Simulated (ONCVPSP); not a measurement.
# Pseudopotential generation for technetium: ONCV, PBEsol

Task: generate the file, and judge it by its errors in other configurations, its logarithmic derivatives, its ghosts and its cutoff.

Method: ONCVPSP 4.0.1, PBEsol, scalar-relativistic.

## Step 1: Starting point

The settings as typed:

```json
{
 "element": "technetium (Tc, Z = 43)",
 "type": "optimised norm-conserving Vanderbilt (ONCV)",
 "frozen core": "[Ar] 3d10 4s2",
 "valence charge": "13",
 "reference configuration": "4p6 4d5 5s2",
 "partial waves": "5s: rc 2.25 bohr, ncon 3, nbas 6, qcut 2.4 1/bohr, 2 projectors, debl 3.5 Ha; 4p: rc 1.90 bohr, ncon 4, nbas 7, qcut 9.1 1/bohr, 2 projectors, debl 1.8 Ha; 4d: rc 1.35 bohr, ncon 4, nbas 8, qcut 6.5 1/bohr, 3 projectors, debl 0.7 Ha; f scattering state at 0.05 Ha: rc 1.90 bohr, ncon 3, nbas 6, qcut 6.7 1/bohr, 2 projectors, debl 2.6 Ha",
 "local potential": "polynomial inside 1.15 bohr (lpopt 5, dvloc0 4 Ha)",
 "core correction": "not asked for"
}
```

The outer shells as boxes (Hund's rule for the drawing; the calculation is spin-unpolarised):

```
[Ar] core
3d [↑↓][↑↓][↑↓][↑↓][↑↓]
4s [↑↓]
4p [↑↓][↑↓][↑↓]
4d [↑ ][↑ ][↑ ][↑ ][↑ ]
5s [↑↓]
```

The nodes and maxima of the atom's own shells, from an earlier all-electron run, set the scale for the radii.

All-electron outer shells of the reference configuration (PBEsol, scalar-relativistic, ld1.x):

```csv
shell,level (eV),outermost node (bohr),outermost maximum (bohr)
4s,-73.32,0.50,0.95
4p,-45.30,0.51,1.03
4d,-6.67,0.50,1.27
5s,-5.08,1.28,2.72
5p,-1.38,1.45,3.63
```

## Step 2: The generation run

Tc.dat reads:

```
# ATOM AND REFERENCE CONFIGURATION
# atsym  z   nc   nv     iexc    psfile
  Tc 43.00    7    3  -116133      upf
#
#   n    l    f
    1    0    2.00
    2    0    2.00
    2    1    6.00
    3    0    2.00
    3    1    6.00
    3    2   10.00
    4    0    2.00
    4    1    6.00
    4    2    5.00
    5    0    2.00
#
# PSEUDOPOTENTIAL AND OPTIMIZATION
# lmax
    3
#
#   l,   rc,      ep,       ncon, nbas, qcut
    0    2.25    0.00    3    6    2.40
    1    1.90    0.00    4    7    9.10
    2    1.35    0.00    4    8    6.50
    3    1.90    0.05    3    6    6.70
#
# LOCAL POTENTIAL
# lloc, lpopt,  rc(5),   dvloc0
    4    5    1.15    4.00
#
# VANDERBILT-KLEINMAN-BYLANDER PROJECTORs
# l, nproj, debl
    0    2    3.50
    1    2    1.80
    2    3    0.70
    3    2    2.60
#
# MODEL CORE CHARGE
# icmod, fcfact, rcfact
    0    0.00    0.00
#
# LOG DERIVATIVE ANALYSIS
# epsh1, epsh2, depsh
   -3.00    5.00    0.02
#
# OUTPUT GRID
# rlmax, drl
    6.00    0.01
#
# TEST CONFIGURATIONS
# ncnf
    4
# nvcnf
#   n    l    f
    3
    4    1    6.00
    4    2    5.00
    5    0    1.00
#
    3
    4    1    6.00
    4    2    5.00
    5    0    0.00
#
    3
    4    1    6.00
    4    2    4.00
    5    0    0.00
#
    3
    4    1    6.00
    4    2    6.00
    5    0    1.00
#
```

The run is started by

```bash
$ oncvpsp.x < Tc.dat > Tc.out
```

The output, Tc.out (without the consistency checks and plot data):

```text
ONCVPSP  (Optimized Norm-Conservinng Vanderbilt PSeudopotential)
scalar-relativistic version 4.0.1

#   n    l    f        energy (Ha)
    1    0    2.00    -7.6644335E+02
    2    0    2.00    -1.0935741E+02
    2    1    6.00    -9.7893094E+01
    3    0    2.00    -1.9039075E+01
    3    1    6.00    -1.5276566E+01
    3    2   10.00    -9.1830819E+00
    4    0    2.00    -2.6943232E+00
    4    1    6.00    -1.6647609E+00
    4    2    5.00    -2.4514191E-01
    5    0    2.00    -1.8674847E-01

Reference configufation results
  iterations    25
  all-electron total energy (Ha)   -4.28334315D+03

Begin loop to  construct optimized pseudo wave functions
and semi-local pseudopoentials for all angular momenta

   Wellstate for l =  0  n =  7
     eigenvalue =   3.3133
     asymptotic potential =   3.8133
     half-point radius =  3.5811

Calculating optimized projector #   1

 for l=   0

    Fraction of norm inside rc  0.182747
    Optimizing pswf for qcut=   2.40 a_B^-1,  ecut=   2.88 Ha
    Residual kinetic energy error=  1.28D-03 Ha

    Energy error per electron        Cutoff
         Ha          eV             Ha
         0.01000     0.27211        1.84
         0.00100     0.02721        3.01
         0.00010     0.00272        8.41
         0.00001     0.00027       19.71

Calculating optimized projector #   2

 for l=   0

    Fraction of norm inside rc  0.145694
    Optimizing pswf for qcut=   2.40 a_B^-1,  ecut=   2.88 Ha
    Residual kinetic energy error=  3.67D-01 Ha

    Energy error per electron        Cutoff
         Ha          eV             Ha
         0.01000     0.27211       10.84
         0.00100     0.02721       18.87
         0.00010     0.00272       24.10
         0.00001     0.00027       67.02

   Wellstate for l =  1  n =  5
     eigenvalue =   0.1352
     asymptotic potential =   0.6352
     half-point radius =  4.1150

Calculating optimized projector #   1

 for l=   1

    Fraction of norm inside rc  0.940006
    Optimizing pswf for qcut=   9.11 a_B^-1,  ecut=  41.48 Ha
    Residual kinetic energy error=  2.32D-08 Ha

    Energy error per electron        Cutoff
         Ha          eV             Ha
         0.01000     0.27211       10.28
         0.00100     0.02721       13.50
         0.00010     0.00272       24.65
         0.00001     0.00027       30.53

Calculating optimized projector #   2

 for l=   1

    Fraction of norm inside rc  0.088941
    Optimizing pswf for qcut=   9.11 a_B^-1,  ecut=  41.48 Ha
    Residual kinetic energy error=  8.44D-09 Ha

    Energy error per electron        Cutoff
         Ha          eV             Ha
         0.01000     0.27211        8.65
         0.00100     0.02721       11.72
         0.00010     0.00272       22.82
         0.00001     0.00027       29.62

   Wellstate for l =  2  n =  5
     eigenvalue =   0.4549
     asymptotic potential =   0.9549
     half-point radius =  5.1853

   Wellstate for l =  2  n =  6
     eigenvalue =   1.1549
     asymptotic potential =   1.6549
     half-point radius =  5.3070

Calculating optimized projector #   1

 for l=   2

    Fraction of norm inside rc  0.371104
    Optimizing pswf for qcut=   6.50 a_B^-1,  ecut=  21.11 Ha
    Residual kinetic energy error=  1.74D-03 Ha

    Energy error per electron        Cutoff
         Ha          eV             Ha
         0.01000     0.27211       16.76
         0.00100     0.02721       23.01
         0.00010     0.00272      101.73
         0.00001     0.00027      128.80

Calculating optimized projector #   2

 for l=   2

    Fraction of norm inside rc  0.090862
    Optimizing pswf for qcut=   6.50 a_B^-1,  ecut=  21.11 Ha
    Residual kinetic energy error=  6.87D-04 Ha

    Energy error per electron        Cutoff
         Ha          eV             Ha
         0.01000     0.27211       14.44
         0.00100     0.02721       20.19
         0.00010     0.00272       26.59
         0.00001     0.00027       72.78

Calculating optimized projector #   3

 for l=   2

    Fraction of norm inside rc  0.069992
    Optimizing pswf for qcut=   6.50 a_B^-1,  ecut=  21.11 Ha
    Residual kinetic energy error=  9.42D-04 Ha

    Energy error per electron        Cutoff
         Ha          eV             Ha
         0.01000     0.27211       15.08
         0.00100     0.02721       20.95
         0.00010     0.00272       27.97
         0.00001     0.00027       75.47

   Wellstate for l =  3  n =  4
     eigenvalue =   0.0500
     asymptotic potential =   0.5500
     half-point radius = 49.6198

   Wellstate for l =  3  n =  6
     eigenvalue =   2.6500
     asymptotic potential =   3.1500
     half-point radius =  4.0974

Calculating optimized projector #   1

 for l=   3

    Fraction of norm inside rc  0.000004
    Optimizing pswf for qcut=   6.71 a_B^-1,  ecut=  22.51 Ha
    Residual kinetic energy error=  4.19D-09 Ha

    Energy error per electron        Cutoff
         Ha          eV             Ha
         0.01000     0.27211        0.01
         0.00100     0.02721        0.10
         0.00010     0.00272        0.33
         0.00001     0.00027        1.17

Calculating optimized projector #   2

 for l=   3

    Fraction of norm inside rc  0.187878
    Optimizing pswf for qcut=   6.71 a_B^-1,  ecut=  22.51 Ha
    Residual kinetic energy error=  3.86D-03 Ha

    Energy error per electron        Cutoff
         Ha          eV             Ha
         0.01000     0.27211       20.43
         0.00100     0.02721       34.16
         0.00010     0.00272       59.18
         0.00001     0.00027      100.92

Construct Vanderbilt / Kleinmman-Bylander projectors

B matrix Hermiticity error, ll=   0
   1   2   -1.7391E-04

  Orthonormal projector coefficients  8.5169E+00  1.1334E+00

B matrix Hermiticity error, ll=   1
   1   2    1.8251E-04

  Orthonormal projector coefficients  4.3948E+00  7.0398E-01

B matrix Hermiticity error, ll=   2
   1   2    5.3986E-05
   1   3   -1.0361E-04
   2   3    2.8209E-05

  Orthonormal projector coefficients -9.9962E+01  4.8843E+00  7.0944E-01

B matrix Hermiticity error, ll=   3
   1   2   -3.2152E-07

  Orthonormal projector coefficients -3.3725E+00 -7.9631E-01

Pseudoatom total energy  -56.549941

Diagnostic tests using Vanderbilt-Kleinman-Bylander pseudopotentials
  1 or more projectors used as specified by nproj input data

   l    rcore       rmatch      e in        delta e   norm test  slope test

   0   2.2510872   2.3194351  -0.1867485  -0.0000144   0.9999730   1.0001835
   0   2.2510872   2.3194351   3.3132515  -0.0001794   1.0003737   1.0003737

   1   1.9039207   1.9617278  -1.6647609   0.0000008   1.0001292   1.0001295
   1   1.9039207   1.9617278   0.1352391   0.0000128   1.0001977   1.0001977

   2   1.3538294   1.3949346  -0.2451419   0.0000159   1.0000827   1.0001588
   2   1.3538294   1.3949346   0.4548581   0.0000281   1.0002245   1.0002245
   2   1.3538294   1.3949346   1.1548581   0.0000259   1.0002710   1.0002710

   3   1.9039207   1.9617278   0.0500000  -0.0000669   1.0000007   1.0000007
   3   1.9039207   1.9617278   2.6500000  -0.0000241   1.0003283   1.0003283

 Testing for bound ghosts
   n   l    E NL Schr. Eq   E Basis Diag.   E Cutoff

       0                       -1.296307     24.43  WARNING - GHOST(-)
   1   0       -0.186763       -0.177668     24.43

   2   1       -1.664760       -1.664740     61.88

       2                       -3.213865    241.23  WARNING - GHOST(-)
   3   2       -0.245126       -0.225793    241.23

 Testing for highly-localized positive-energy ghosts
       l    <radius>/rc     E Basis Diag.   E Cutoff

Test configuration 0

   n   l     f        eae           eps        diff
   1   0  2.0000 -766.44335260
   2   0  2.0000 -109.35741242
   2   1  6.0000  -97.89309351
   3   0  2.0000  -19.03907453
   3   1  6.0000  -15.27656580
   3   2 10.0000   -9.18308185
   4   0  2.0000   -2.69432318
   4   1  6.0000   -1.66476089   -1.66476012    7.63D-07
   4   2  5.0000   -0.24514191   -0.24512605    1.59D-05
   5   0  2.0000   -0.18674847   -0.18676286   -1.44D-05

    Total energies and differences
      AE_ref= -4.28334315D+03  AE_tst= -4.28334315D+03  dif=  0.00D+00
      PS_ref= -5.65499414D+01  PS_tst= -5.65499414D+01  dif=  1.42D-14
      PSP excitation error= -1.42D-14

Test configuration 1

   n   l     f        eae           eps        diff
   1   0  2.0000 -766.72302414
   2   0  2.0000 -109.63392565
   2   1  6.0000  -98.16980861
   3   0  2.0000  -19.31625936
   3   1  6.0000  -15.55373531
   3   2 10.0000   -9.46001777
   4   0  2.0000   -2.97282263
   4   1  6.0000   -1.94378563   -1.94119011    2.60D-03
   4   2  5.0000   -0.51876032   -0.51777392    9.86D-04
   5   0  1.0000   -0.42007012   -0.42061291   -5.43D-04

    Total energies and differences
      AE_ref= -4.28334315D+03  AE_tst= -4.28304194D+03  dif=  3.01D-01
      PS_ref= -5.65499414D+01  PS_tst= -5.62484384D+01  dif=  3.02D-01
      PSP excitation error= -2.93D-04

Test configuration 2

   n   l     f        eae           eps        diff
   1   0  2.0000 -767.04442633
   2   0  2.0000 -109.95079525
   2   1  6.0000  -98.48696843
   3   0  2.0000  -19.63370695
   3   1  6.0000  -15.87115593
   3   2 10.0000   -9.77713789
   4   0  2.0000   -3.29052546
   4   1  6.0000   -2.26147630   -2.25490056    6.58D-03
   4   2  5.0000   -0.82656679   -0.82395363    2.61D-03

    Total energies and differences
      AE_ref= -4.28334315D+03  AE_tst= -4.28249655D+03  dif=  8.47D-01
      PS_ref= -5.65499414D+01  PS_tst= -5.57020198D+01  dif=  8.48D-01
      PSP excitation error= -1.32D-03

Test configuration 3

   n   l     f        eae           eps        diff
   1   0  2.0000 -767.58333237
   2   0  2.0000 -110.49624298
   2   1  6.0000  -99.03200494
   3   0  2.0000  -20.17318862
   3   1  6.0000  -16.41060957
   3   2 10.0000  -10.31748079
   4   0  2.0000   -3.80680930
   4   1  6.0000   -2.76809172   -2.76111737    6.97D-03
   4   2  4.0000   -1.29112360   -1.28722071    3.90D-03

    Total energies and differences
      AE_ref= -4.28334315D+03  AE_tst= -4.28144219D+03  dif=  1.90D+00
      PS_ref= -5.65499414D+01  PS_tst= -5.46508798D+01  dif=  1.90D+00
      PSP excitation error=  1.89D-03

Test configuration 4

   n   l     f        eae           eps        diff
   1   0  2.0000 -766.32851497
   2   0  2.0000 -109.23473285
   2   1  6.0000  -97.77096990
   3   0  2.0000  -18.91863410
   3   1  6.0000  -15.15610494
   3   2 10.0000   -9.06197710
   4   0  2.0000   -2.58273541
   4   1  6.0000   -1.55856687   -1.55515689    3.41D-03
   4   2  6.0000   -0.16497196   -0.16407171    9.00D-04
   5   0  1.0000   -0.15440371   -0.15560676   -1.20D-03

    Total energies and differences
      AE_ref= -4.28334315D+03  AE_tst= -4.28337679D+03  dif= -3.36D-02
      PS_ref= -5.65499414D+01  PS_tst= -5.65822945D+01  dif= -3.24D-02
      PSP excitation error= -1.29D-03
```

Wall time 5.2 s (1 thread of Intel Xeon Platinum 8488C, shared host).

All-electron and pseudo partial waves u(r) = r·R(r), from the program's wave files:

```csv
r (bohr),5s AE,5s PS,4d AE,4d PS
0.113,-0.1127,0.0043,-0.1829,0.0035
0.225,0.1089,0.0096,-0.3773,0.0266
0.338,0.1727,0.0169,-0.3215,0.0845
0.450,0.0479,0.0269,-0.1164,0.1793
0.563,-0.1171,0.0405,0.1290,0.3032
0.675,-0.2354,0.0579,0.3506,0.4389
0.788,-0.2860,0.0796,0.5291,0.5719
0.900,-0.2746,0.1052,0.6568,0.6813
1.013,-0.2178,0.1353,0.7403,0.7543
1.125,-0.1340,0.1690,0.7862,0.7910
1.238,-0.0359,0.2065,0.8038,0.8042
1.350,0.0643,0.2468,0.8004,0.8003
1.463,0.1618,0.2899,0.7824,0.7823
1.575,0.2505,0.3342,0.7548,0.7547
1.688,0.3301,0.3796,0.7208,0.7207
1.800,0.3982,0.4241,0.6836,0.6836
1.913,0.4562,0.4671,0.6445,0.6445
2.025,0.5033,0.5066,0.6055,0.6054
2.138,0.5413,0.5418,0.5667,0.5666
2.250,0.5704,0.5704,0.5294,0.5294
2.363,0.5920,0.5920,0.4934,0.4934
2.475,0.6066,0.6066,0.4595,0.4594
2.588,0.6154,0.6154,0.4271,0.4271
2.700,0.6189,0.6189,0.3969,0.3968
2.813,0.6180,0.6180,0.3682,0.3682
2.925,0.6133,0.6133,0.3417,0.3417
```

## Step 3: Transferability, from the output's test configurations

Energies count from the reference configuration 4p6 4d5 5s2; the error is all-electron less pseudo.

```tsv
valence configuration	charge	ΔE all-electron (eV)	error AE − PS (meV)
4p6 4d5 5s1	+1	8.196	-8.0
4p6 4d5 5s0	+2	23.037	-36
4p6 4d4 5s0	+3	51.728	+51
4p6 4d6 5s1	0	-0.915	-35
```

## Step 4: Logarithmic derivatives

Taken from the files of the generation run. The phase is arctan(r·R′/R) of the radial function R, unwrapped, with energies in Ha. A pole is an energy at which the radial function vanishes at the test radius. The pseudo phase is shifted by a multiple of π to meet the all-electron one at the reference energy. Levels narrower than the energy grid can be missing from the poles. The last column is the largest difference on the grid between −0.5 and +0.5 Ha.

```tsv
channel	radius (bohr)	reference (Ha)	poles AE	poles PS	window around the reference with phases within 0.05 rad (Ha)	largest difference near zero (rad)
s	2.28	-0.19	-2.65, 2.11	-1.28, 2.08	-1.2 to 4.1	0.003
p	1.93	-1.66	-1.34	-1.34, 5.00	the whole range	0.000
d	1.37	-0.25	2.82	2.82	the whole range	0.000
f	1.93	0.05	2.48	2.48	below 4.2	0.000
```

Phases (rad) along the scan:

```csv
E (Ha),s AE,s PS,p AE,p PS
-2.98,1.209,1.325,1.166,1.166
-2.54,-1.707,1.294,0.995,0.995
-2.10,-1.835,1.248,0.189,0.189
-1.66,-1.916,1.168,-1.323,-1.323
-1.22,-2.034,-1.942,-1.623,-1.623
-0.78,-2.278,-2.275,-1.754,-1.754
-0.34,-2.939,-2.940,-1.865,-1.865
0.10,-3.930,-3.931,-2.005,-2.005
0.54,-4.354,-4.358,-2.247,-2.247
0.98,-4.527,-4.531,-2.777,-2.777
1.42,-4.620,-4.624,-3.621,-3.622
1.86,-4.683,-4.687,-4.133,-4.134
2.30,-4.733,-4.736,-4.360,-4.361
2.74,-4.781,-4.783,-4.480,-4.481
3.18,-4.835,-4.835,-4.554,-4.555
3.62,-4.910,-4.913,-4.606,-4.607
4.06,-5.047,-5.089,-4.645,-4.647
4.50,-5.429,-6.410,-4.677,-4.680
4.94,-6.714,-7.694,-4.705,-4.709
```

## Step 5: Plane-wave cutoff and ghosts

Read off the output, the cutoffs (Ha) at which the residual kinetic energy of the hardest occupied pseudo-wave falls to 1 and 0.1 mHa per electron: 23 Ha and 102 Ha.

The program's own ghost test: GHOST(-) flagged for s at -35.3 eV, d at -87.5 eV; no localised positive-energy state flagged.

Cutoff (Ha) at which the first wave of each channel reaches a given error (Ha per electron):

```csv
error,s,p,d,f
1.0e-02,1.8,10.3,16.8,0.0
3.2e-03,2.4,11.7,19.6,0.0
1.0e-03,3.0,13.5,23.0,0.1
3.2e-04,5.2,19.2,41.0,0.2
1.0e-04,8.4,24.7,101.7,0.3
3.2e-05,13.0,27.9,119.2,0.5
1.0e-05,19.7,30.5,128.8,1.2
```

## Step 6: What came out

| quantity | value |
| --- | --- |
| cutoffs for 1 and 0.1 mHa per electron, occupied waves | 23 Ha and 102 Ha |
| bound ghosts | s at -35.27 eV, d at -87.45 eV |
| GHOST(+) flags | none at low energy |
| largest test error (AE − PS) | +51 meV, for 4p6 4d4 5s0 |
| largest phase difference near zero energy, channels read | 0.003 rad |

What this shows: A bound ghost (s, d) makes it unfit for use: electrons can fall into a state that the atom doesn't have. The worst unpolarised test, 4p6 4d4 5s0, is off by 51 meV on 51.7 eV; by total energies transferability rates as fair. That test lies far up in energy; among those under 40 eV, nearer to bonding, the largest error is 36 meV. It counts as of middling hardness, with 23 Ha needed at the looser tolerance. The tighter tolerance needs 102 Ha, and converged work needs a cutoff nearer that. At the looser tolerance the 4d wave is the slowest; 4p needs 14 Ha. Near zero energy the phases of the channels with partial waves agree within 0.003 rad.
